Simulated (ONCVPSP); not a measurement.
# Pseudopotential generation for copper: ONCV, PBEsol

Task: generate the file, and judge it by its errors in other configurations, its logarithmic derivatives, its ghosts and its cutoff.

Program: ONCVPSP 4.0.1.1 (patched build). Reference atom: PBEsol, scalar-relativistic, spherical and spin-unpolarised. All values are calculated.

15 further runs of the same task are left out: 2 that didn't finish, 13 set aside as unsound or not needed.

## (1) Starting point

Typed settings, in words:

```json
{"element": "copper (Cu, Z = 29)", "type": "optimised norm-conserving Vanderbilt (ONCV)", "frozen core": "[Ne]", "valence charge": "19", "reference configuration": "3s2 3p6 3d10 4s1", "partial waves": "3s+4s: rc 1.05 bohr, ncon 5, nbas 8, qcut 9.8 1/bohr, 2 projectors; 3p: rc 0.65 bohr, ncon 4, nbas 8, qcut 10.9 1/bohr, 2 projectors, debl 0.7 Ha; 3d: rc 1.15 bohr, ncon 4, nbas 9, qcut 11.1 1/bohr, 2 projectors, debl 2.9 Ha", "local potential": "polynomial inside 0.65 bohr (lpopt 5, dvloc0 0 Ha)", "core correction": "Teter function, fcfact 4, rcfact 1.75"}
```

An earlier all-electron run gives the scale for the radii.

All-electron outer shells of the reference configuration (PBEsol, scalar-relativistic, ld1.x):

```csv
shell,level (eV),outermost node (bohr),outermost maximum (bohr)
2p,-916.42,–,0.16
3s,-114.40,0.29,0.61
3p,-72.00,0.26,0.62
3d,-5.06,–,0.60
4s,-4.61,0.89,2.27
4p,-0.64,0.98,3.56
```

## (2) The generation run

Cu.dat

```
# ATOM AND REFERENCE CONFIGURATION
# atsym  z   nc   nv     iexc    psfile
  Cu 29.00    3    4  -116133      upf
#
#   n    l    f
    1    0    2.00
    2    0    2.00
    2    1    6.00
    3    0    2.00
    3    1    6.00
    3    2   10.00
    4    0    1.00
#
# PSEUDOPOTENTIAL AND OPTIMIZATION
# lmax
    2
#
#   l,   rc,      ep,       ncon, nbas, qcut
    0    1.05    0.00    5    8    9.80
    1    0.65    0.00    4    8   10.90
    2    1.15    0.00    4    9   11.10
#
# LOCAL POTENTIAL
# lloc, lpopt,  rc(5),   dvloc0
    4    5    0.65    0.00
#
# VANDERBILT-KLEINMAN-BYLANDER PROJECTORs
# l, nproj, debl
    0    2    2.40
    1    2    0.70
    2    2    2.90
#
# MODEL CORE CHARGE
# icmod, fcfact, rcfact
    3    4.00    1.75
#
# LOG DERIVATIVE ANALYSIS
# epsh1, epsh2, depsh
   -6.00    5.00    0.04
#
# OUTPUT GRID
# rlmax, drl
    6.00    0.01
#
# TEST CONFIGURATIONS
# ncnf
    4
# nvcnf
#   n    l    f
    4
    3    0    2.00
    3    1    6.00
    3    2   10.00
    4    0    0.00
#
    4
    3    0    2.00
    3    1    6.00
    3    2    9.00
    4    0    0.00
#
    4
    3    0    2.00
    3    1    6.00
    3    2    8.00
    4    0    0.00
#
    4
    3    0    2.00
    3    1    6.00
    3    2    7.00
    4    0    0.00
#
```

Command:

```console
$ oncvpsp.x < Cu.dat > Cu.out
```

What the program wrote to Cu.out (without the consistency checks and plot data):

```text
ONCVPSP  (Optimized Norm-Conservinng Vanderbilt PSeudopotential)
scalar-relativistic version 4.0.1.1, modified

#   n    l    f        energy (Ha)
    1    0    2.00    -3.2497347E+02
    2    0    2.00    -3.9007500E+01
    2    1    6.00    -3.3677990E+01
    3    0    2.00    -4.2042910E+00
    3    1    6.00    -2.6459231E+00
    3    2   10.00    -1.8594224E-01
    4    0    1.00    -1.6936025E-01

Reference configufation results
  iterations    41
  all-electron total energy (Ha)   -1.65349048D+03

Begin loop to  construct optimized pseudo wave functions
and semi-local pseudopoentials for all angular momenta

Calculating optimized projector #   1

 for l=   0

    Fraction of norm inside rc  0.891121
    Optimizing pswf for qcut=   9.79 a_B^-1,  ecut=  47.96 Ha
    Residual kinetic energy error=  1.62D-03 Ha

    Energy error per electron        Cutoff
         Ha          eV             Ha
         0.01000     0.27211       38.24
         0.00100     0.02721       64.81
         0.00010     0.00272      142.98
         0.00001     0.00027      165.25

Calculating optimized projector #   2

 for l=   0

    Fraction of norm inside rc  0.023741
    Optimizing pswf for qcut=   9.79 a_B^-1,  ecut=  47.96 Ha
    Residual kinetic energy error=  2.04D-04 Ha

    Energy error per electron        Cutoff
         Ha          eV             Ha
         0.01000     0.27211       22.19
         0.00100     0.02721       39.62
         0.00010     0.00272       53.44
         0.00001     0.00027      138.83

WARNING wellstate: negative energy specified for n= 4 l=  1
WARNING scattering state with energy  0.25000000
WARNING will be used for the first projector

   Wellstate for l =  1  n =  4
     eigenvalue =   0.2500
     asymptotic potential =   0.7500
     half-point radius =  3.6620

Calculating optimized projector #   1

 for l=   1

    Fraction of norm inside rc  0.414215
    Optimizing pswf for qcut=  10.92 a_B^-1,  ecut=  59.65 Ha
    Residual kinetic energy error=  4.43D-03 Ha

    Energy error per electron        Cutoff
         Ha          eV             Ha
         0.01000     0.27211       34.61
         0.00100     0.02721      169.30
         0.00010     0.00272      446.15
         0.00001     0.00027      511.22

Calculating optimized projector #   2

 for l=   1

    Fraction of norm inside rc  0.024698
    Optimizing pswf for qcut=  10.92 a_B^-1,  ecut=  59.65 Ha
    Residual kinetic energy error=  3.88D-04 Ha

    Energy error per electron        Cutoff
         Ha          eV             Ha
         0.01000     0.27211       24.42
         0.00100     0.02721       34.96
         0.00010     0.00272      233.03
         0.00001     0.00027      612.28

   Wellstate for l =  2  n =  5
     eigenvalue =   2.7141
     asymptotic potential =   3.2141
     half-point radius =  3.0302

Calculating optimized projector #   1

 for l=   2

    Fraction of norm inside rc  0.680730
    Optimizing pswf for qcut=  11.10 a_B^-1,  ecut=  61.62 Ha
    Residual kinetic energy error=  6.49D-04 Ha

    Energy error per electron        Cutoff
         Ha          eV             Ha
         0.01000     0.27211       50.61
         0.00100     0.02721       59.58
         0.00010     0.00272      207.57
         0.00001     0.00027      354.69

Calculating optimized projector #   2

 for l=   2

    Fraction of norm inside rc  0.065550
    Optimizing pswf for qcut=  11.10 a_B^-1,  ecut=  61.62 Ha
    Residual kinetic energy error=  8.52D-04 Ha

    Energy error per electron        Cutoff
         Ha          eV             Ha
         0.01000     0.27211       50.04
         0.00100     0.02721       61.08
         0.00010     0.00272      131.01
         0.00001     0.00027      276.24

Construct Vanderbilt / Kleinmman-Bylander projectors

B matrix Hermiticity error, ll=   0
   1   2    4.3386E-04

  Orthonormal projector coefficients  2.9214E+01  4.8511E+00

B matrix Hermiticity error, ll=   1
   1   2    3.4388E-04

  Orthonormal projector coefficients  4.3230E+01  9.4615E+00

B matrix Hermiticity error, ll=   2
   1   2   -3.2003E-04

  Orthonormal projector coefficients -8.1868E+00 -5.2213E+00

Model core correction analysis
  based on d2Exc/dn_idn_j

d2excae - all-electron derivatives

   -4.240909D-02   -3.944669D-02   -2.751166D-02   -1.532318D-03
   -3.944685D-02   -3.792420D-02   -2.718616D-02   -1.868360D-03
   -2.751200D-02   -2.718637D-02   -2.463616D-02   -7.531538D-03
   -1.532249D-03   -1.868159D-03   -7.528075D-03   -3.748604D-02

d2excps - pseudofunction derivatives with no core correction

   -4.643523D-02   -4.161445D-02   -2.954724D-02   -1.845819D-03
   -4.161514D-02   -3.972960D-02   -2.962345D-02   -2.026237D-03
   -2.954758D-02   -2.962363D-02   -2.596770D-02   -7.535507D-03
   -1.845767D-03   -2.026042D-03   -7.532045D-03   -3.750633D-02

rms 2nd derivative error    1.786366E-03

rmatch, rhocmatch    0.3628   63.6835

Teter function model core charge with specified parameters

d2excps - pseudofunction derivatives with core correction

   -3.612596D-02   -3.480815D-02   -2.648840D-02   -1.329811D-03
   -3.480817D-02   -3.409671D-02   -2.677435D-02   -1.702635D-03
   -2.648850D-02   -2.677444D-02   -2.435349D-02   -7.395791D-03
   -1.329723D-03   -1.702423D-03   -7.392326D-03   -3.748041D-02

rms 2nd derivative error    2.498104E-03

Pseudoatom total energy -194.173878

Diagnostic tests using Vanderbilt-Kleinman-Bylander pseudopotentials
  1 or more projectors used as specified by nproj input data

   l    rcore       rmatch      e in        delta e   norm test  slope test

   0   1.0520890   1.0840327  -4.2042910  -0.0000009   1.0002280   1.0002284
   0   1.0520890   1.0840327  -0.1693602   0.0000080   1.0000822   1.0000692

   1   0.6519496   0.6717442  -2.6459231  -0.0000679   1.0002298   1.0004561
   1   0.6519496   0.6717442   0.2500000   0.0001416   1.0006062   1.0006062

   2   1.1508592   1.1858018  -0.1859422  -0.0000059   1.0001269   1.0001300
   2   1.1508592   1.1858018   2.7140578   0.0000463   1.0003478   1.0003478

 Testing for bound ghosts
   n   l    E NL Schr. Eq   E Basis Diag.   E Cutoff

   1   0       -4.204292       -4.204271    237.97
   2   0       -0.169352        0.190522    237.97

   2   1       -2.645991       -2.611853    708.72

   3   2       -0.185948       -0.173531    334.53

 Testing for highly-localized positive-energy ghosts
       l    <radius>/rc     E Basis Diag.   E Cutoff

       0        0.837875       21.719825    237.97  WARNING - GHOST(+)

Test configuration 0

   n   l     f        eae           eps        diff
   1   0  2.0000 -324.97347039
   2   0  2.0000  -39.00749990
   2   1  6.0000  -33.67798976
   3   0  2.0000   -4.20429104   -4.20429196   -9.25D-07
   3   1  6.0000   -2.64592314   -2.64599101   -6.79D-05
   3   2 10.0000   -0.18594224   -0.18594817   -5.93D-06
   4   0  1.0000   -0.16936025   -0.16935226    7.99D-06

    Total energies and differences
      AE_ref= -1.65349048D+03  AE_tst= -1.65349048D+03  dif=  0.00D+00
      PS_ref= -1.94173878D+02  PS_tst= -1.94173878D+02  dif=  1.02D-12
      PSP excitation error= -1.02D-12

Test configuration 1

   n   l     f        eae           eps        diff
   1   0  2.0000 -325.28907822
   2   0  2.0000  -39.31314948
   2   1  6.0000  -33.98450218
   3   0  2.0000   -4.51954537   -4.51913880    4.07D-04
   3   1  6.0000   -2.96243084   -2.96193944    4.91D-04
   3   2 10.0000   -0.50135177   -0.50143723   -8.55D-05

    Total energies and differences
      AE_ref= -1.65349048D+03  AE_tst= -1.65319260D+03  dif=  2.98D-01
      PS_ref= -1.94173878D+02  PS_tst= -1.93876128D+02  dif=  2.98D-01
      PSP excitation error=  1.28D-04

Test configuration 2

   n   l     f        eae           eps        diff
   1   0  2.0000 -325.91458699
   2   0  2.0000  -39.95090070
   2   1  6.0000  -34.62084051
   3   0  2.0000   -5.14282741   -5.14270459    1.23D-04
   3   1  6.0000   -3.58067272   -3.58069491   -2.22D-05
   3   2  9.0000   -1.08797326   -1.08781494    1.58D-04

    Total energies and differences
      AE_ref= -1.65349048D+03  AE_tst= -1.65240935D+03  dif=  1.08D+00
      PS_ref= -1.94173878D+02  PS_tst= -1.93092753D+02  dif=  1.08D+00
      PSP excitation error=  8.26D-06

Test configuration 3

psatom: WARNING lschvkbb convergence error n,l,iter=   3   2   3
ea(ii),et,emin,emax -1.859482E-01 -2.045430E-01 -2.045430E-01 -2.045430E-01
run_config: WARNING for fully non-local PS atom, stg. 1
 WARNING no output for configuration 4

Test configuration 4

psatom: WARNING lschvkbb convergence error n,l,iter=   3   2   3
ea(ii),et,emin,emax -1.859482E-01 -2.045430E-01 -2.045430E-01 -2.045430E-01
run_config: WARNING for fully non-local PS atom, stg. 1
 WARNING no output for configuration 5
```

Run time: 6.3 s. Hardware: 1 thread of Neoverse-N1, shared host.

The projector energies used in the p channel were -2.646, 0.250 Ha; the program set a typed value aside.

Partial waves on a coarse radial grid (AE all-electron, PS pseudo):

| r (bohr) | 3p AE | 3p PS | 3d AE | 3d PS |
| --- | --- | --- | --- | --- |
| 0.057 | -0.3872 | 0.0283 | 0.0279 | 0.0034 |
| 0.115 | -0.6506 | 0.1089 | 0.1392 | 0.0267 |
| 0.172 | -0.5386 | 0.2305 | 0.3004 | 0.0836 |
| 0.230 | -0.2054 | 0.3898 | 0.4746 | 0.1824 |
| 0.288 | 0.1908 | 0.5698 | 0.6316 | 0.3203 |
| 0.345 | 0.5486 | 0.7460 | 0.7570 | 0.4826 |
| 0.402 | 0.8346 | 0.9088 | 0.8508 | 0.6547 |
| 0.460 | 1.0417 | 1.0551 | 0.9157 | 0.8195 |
| 0.518 | 1.1694 | 1.1678 | 0.9536 | 0.9547 |
| 0.575 | 1.2306 | 1.2296 | 0.9696 | 1.0462 |
| 0.632 | 1.2426 | 1.2424 | 0.9694 | 1.0930 |
| 0.690 | 1.2178 | 1.2175 | 0.9568 | 1.0976 |
| 0.747 | 1.1685 | 1.1682 | 0.9359 | 1.0681 |
| 0.805 | 1.1021 | 1.1018 | 0.9087 | 1.0143 |
| 0.862 | 1.0277 | 1.0275 | 0.8783 | 0.9496 |
| 0.920 | 0.9477 | 0.9475 | 0.8451 | 0.8835 |
| 0.977 | 0.8684 | 0.8683 | 0.8114 | 0.8267 |
| 1.035 | 0.7896 | 0.7894 | 0.7769 | 0.7804 |
| 1.092 | 0.7155 | 0.7154 | 0.7433 | 0.7435 |
| 1.150 | 0.6445 | 0.6444 | 0.7099 | 0.7098 |
| 1.208 | 0.5785 | 0.5784 | 0.6774 | 0.6773 |
| 1.265 | 0.5187 | 0.5186 | 0.6467 | 0.6466 |
| 1.322 | 0.4640 | 0.4639 | 0.6172 | 0.6171 |
| 1.380 | 0.4134 | 0.4133 | 0.5884 | 0.5884 |
| 1.438 | 0.3677 | 0.3676 | 0.5611 | 0.5610 |
| 1.495 | 0.3271 | 0.3271 | 0.5355 | 0.5354 |

Densities times 4π (e/bohr³); a dash where the program caps the true core:

```
r (bohr)  pseudo valence  true core  model core
   0.057            10.5          –       248.3
   0.172           23.23          –       201.6
   0.288           47.16      226.4       131.1
   0.402           68.75      32.17       67.85
   0.518           74.89      3.988       26.29
   0.632           61.15     0.4952       7.345
   0.747           40.31    0.06015       1.233
   0.862           23.53   0.007279     0.07385
   0.977           13.38   0.000894    0.001208
   1.092           7.969   0.000111    0.004659
   1.208           4.926  1.364e-05   0.0004702
   1.322           3.167  1.807e-06   0.0001223
   1.438           2.089  2.384e-07   0.0001908
```

## (3) Transferability, from the output's test configurations

2 tests gave no usable energy difference (3s2 3p6 3d8 4s0; 3s2 3p6 3d7 4s0).

Excitation and ionisation energies from 3s2 3p6 3d10 4s1, with the error of the potential.

```tsv
valence configuration	charge	ΔE all-electron (eV)	error AE − PS (meV)
3s2 3p6 3d10 4s0	+1	8.106	+3.5
3s2 3p6 3d9 4s0	+2	29.419	+0.2
```

## (4) Does it scatter like the atom?

Taken from the files of the generation run. The phase is arctan(r·R′/R) of the radial function R, unwrapped, with energies in Ha. A pole is an energy at which the radial function vanishes at the test radius. The pseudo phase is shifted by a multiple of π to meet the all-electron one at the reference energy. Levels narrower than the energy grid can be missing from the poles. The last column is the largest difference on the grid between −0.5 and +0.5 Ha.

| channel | radius (bohr) | reference (Ha) | poles AE | poles PS | window around the reference with phases within 0.05 rad (Ha) | largest difference near zero (rad) |
| --- | --- | --- | --- | --- | --- | --- |
| s | 1.06 | -0.17 | -2.66 | -2.66 | the whole range | 0.000 |
| p | 0.66 | -2.65 | none | none | the whole range | 0.000 |
| d | 1.16 | -0.19 | 1.10 | 1.10 | the whole range | 0.000 |

Phases (rad) along the scan:

| E (Ha) | s AE | s PS | p AE | p PS |
| --- | --- | --- | --- | --- |
| -5.96 | 0.171 | 0.171 | -0.184 | -0.184 |
| -5.40 | -0.473 | -0.472 | -0.328 | -0.328 |
| -4.84 | -0.975 | -0.975 | -0.466 | -0.466 |
| -4.28 | -1.250 | -1.250 | -0.592 | -0.592 |
| -3.72 | -1.406 | -1.406 | -0.706 | -0.706 |
| -3.16 | -1.506 | -1.506 | -0.806 | -0.806 |
| -2.60 | -1.577 | -1.577 | -0.894 | -0.894 |
| -2.04 | -1.633 | -1.633 | -0.970 | -0.970 |
| -1.48 | -1.681 | -1.681 | -1.036 | -1.036 |
| -0.92 | -1.725 | -1.725 | -1.094 | -1.094 |
| -0.36 | -1.767 | -1.767 | -1.144 | -1.144 |
| 0.20 | -1.810 | -1.810 | -1.188 | -1.188 |
| 0.76 | -1.857 | -1.857 | -1.228 | -1.228 |
| 1.32 | -1.911 | -1.911 | -1.262 | -1.262 |
| 1.88 | -1.974 | -1.974 | -1.294 | -1.294 |
| 2.44 | -2.054 | -2.054 | -1.322 | -1.322 |
| 3.00 | -2.159 | -2.159 | -1.347 | -1.348 |
| 3.56 | -2.303 | -2.304 | -1.371 | -1.371 |
| 4.12 | -2.507 | -2.509 | -1.392 | -1.392 |
| 4.68 | -2.794 | -2.797 | -1.412 | -1.412 |

## (5) Plane-wave cutoff and ghosts

Read off the output, the cutoffs (Ha) at which the residual kinetic energy of the hardest occupied pseudo-wave falls to 1 and 0.1 mHa per electron: 169 Ha and 446 Ha.

The program's own ghost test: no bound ghost flagged; GHOST(+) flagged for s at 591.0 eV.

Cutoff (Ha) at which the first wave of each channel reaches a given error (Ha per electron):

```csv
error,s,p,d
1.0e-02,38.2,34.6,50.6
3.2e-03,44.1,68.4,55.3
1.0e-03,64.8,169.3,59.6
3.2e-04,124.4,389.5,85.3
1.0e-04,143.0,446.2,207.6
3.2e-05,155.0,481.9,237.6
1.0e-05,165.3,511.2,354.7
```

## (6) What came out

```
                                                quantity                                              value
  cutoffs for 1 and 0.1 mHa per electron, occupied waves                                  169 Ha and 446 Ha
                                            bound ghosts                                         none found
                                          GHOST(+) flags                                        s at 591 eV
                            largest test error (AE − PS)  +3.5 meV, for 3s2 3p6 3d10 4s0 (2 tests unsolved)
largest phase difference near zero energy, channels read                                          0.000 rad
 rms error of d²Exc/dn², without and with the model core                                  1.79 and 2.50 mHa
                 projector energies reset by the program                                p: -2.646, 0.250 Ha
```

What this shows: The worst unpolarised test, 3s2 3p6 3d10 4s0, is off by 3.5 meV on 8.1 eV; by total energies transferability rates as very good where solved. Of the tests 2 gave no usable energy difference, which is a warning in itself. It counts as very hard, with 169 Ha needed at the looser tolerance. The tighter tolerance needs 446 Ha, and converged work needs a cutoff nearer that. At the looser tolerance the 3p wave is the slowest; 3s needs 65 Ha. The program's ghost test flags no bound state. Near zero energy the phases of the channels with partial waves agree within 0.001 rad. The program also flags highly localised states, GHOST(+) (s). All of this concerns the isolated atom, not yet a solid.
